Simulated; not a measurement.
This script for an active-space calculation of H4SSeSi, SMILES S[SiH2][SeH] with the program, Python API holds a mistake.

The script, `h4ssesi_cas.py`:
```python
import dft as az

BASIS_SET = "def2-SVP"


def main() -> None:
    geometry = (
        az.Crystal.molecule()
        .atom("S", (-2.0511, 0.0655, -0.4497))
        .atom("Si", (-0.11, 0.3562, 0.2936))
        .atom("Se", (1.0413, -1.5636, -0.0419))
        .atom("H", (-1.5541, -0.1366, -1.7657))
        .atom("H", (0.5559, 1.456, -0.4355))
        .atom("H", (-0.161, 0.681, 1.7303))
        .atom("H", (2.3403, -0.9265, 0.6231))
    )

    calculation = (
        geometry.calculation()
        .basis(gaussian=BASIS_SET)
        .correlation(active_electrons=4, active_orbitals=4)
    )
    for method in ["sc_nevpt2"]:
        rep = (calculation if method is None else calculation.correlation(method)).run().report()
        space = rep["configurations"]
        state = space["states"][0]
        print(method or "casscf", f"total {rep['free_energy_ev'] / 27.211386246:.6f} Ha, active-space state {state['energy']['hartree']:.6f} Ha, mean field {rep['reference_energy_ev'] / 27.211386246:.6f} Ha")
        print("  determinants", state["n_determinants"], " natural occupations", [round(n, 3) for n in space["natural_occupations"]])
    print("effectively unpaired electrons, sum of min(n, 2 - n):", round(sum(min(n, 2 - n) for n in space["natural_occupations"]), 3))


if __name__ == "__main__":
    main()
```

Running `python h4ssesi_cas.py` prints:
```text
Traceback (most recent call last):
  File "h4ssesi_cas.py", line 33, in <module>
    main()
    ~~~~^^
  File "h4ssesi_cas.py", line 24, in main
    rep = (calculation if method is None else calculation.correlation(method)).run().report()
TypeError: 'dict' object is not callable
```

What is wrong, and how is it mended?

The fault: report is a dict, not a method. The correction:

`h4ssesi_cas.py`
```python
import dft as az

BASIS_SET = "def2-SVP"


def main() -> None:
    geometry = (
        az.Crystal.molecule()
        .atom("S", (-2.0511, 0.0655, -0.4497))
        .atom("Si", (-0.11, 0.3562, 0.2936))
        .atom("Se", (1.0413, -1.5636, -0.0419))
        .atom("H", (-1.5541, -0.1366, -1.7657))
        .atom("H", (0.5559, 1.456, -0.4355))
        .atom("H", (-0.161, 0.681, 1.7303))
        .atom("H", (2.3403, -0.9265, 0.6231))
    )

    calculation = (
        geometry.calculation()
        .basis(gaussian=BASIS_SET)
        .correlation(active_electrons=4, active_orbitals=4)
    )
    for method in ["sc_nevpt2"]:
        rep = (calculation if method is None else calculation.correlation(method)).run().report
        space = rep["configurations"]
        state = space["states"][0]
        print(method or "casscf", f"total {rep['free_energy_ev'] / 27.211386246:.6f} Ha, active-space state {state['energy']['hartree']:.6f} Ha, mean field {rep['reference_energy_ev'] / 27.211386246:.6f} Ha")
        print("  determinants", state["n_determinants"], " natural occupations", [round(n, 3) for n in space["natural_occupations"]])
    print("effectively unpaired electrons, sum of min(n, 2 - n):", round(sum(min(n, 2 - n) for n in space["natural_occupations"]), 3))


if __name__ == "__main__":
    main()
```

The mended script runs so:

Running `python h4ssesi_cas.py` prints:
```text
sc_nevpt2 total -3088.634071 Ha, active-space state -3088.198715 Ha, mean field -3088.161856 Ha
  determinants 36  natural occupations [1.971, 1.96, 0.04, 0.029]
effectively unpaired electrons, sum of min(n, 2 - n): 0.138
```

Total energies depend on the basis set; only differences at equal settings carry meaning. The geometry is a force-field or estimated start, not a minimum of this method, and the basis set is short of its limit. The active space starts as a window about the frontier orbitals and is then optimised, not chosen by chemistry. Run time: 11 s on 1 thread of Arm Neoverse V1, with other jobs on the host, peak memory 0.27 GiB.

(Lines on the test bed's own set-up are left out of the output.)
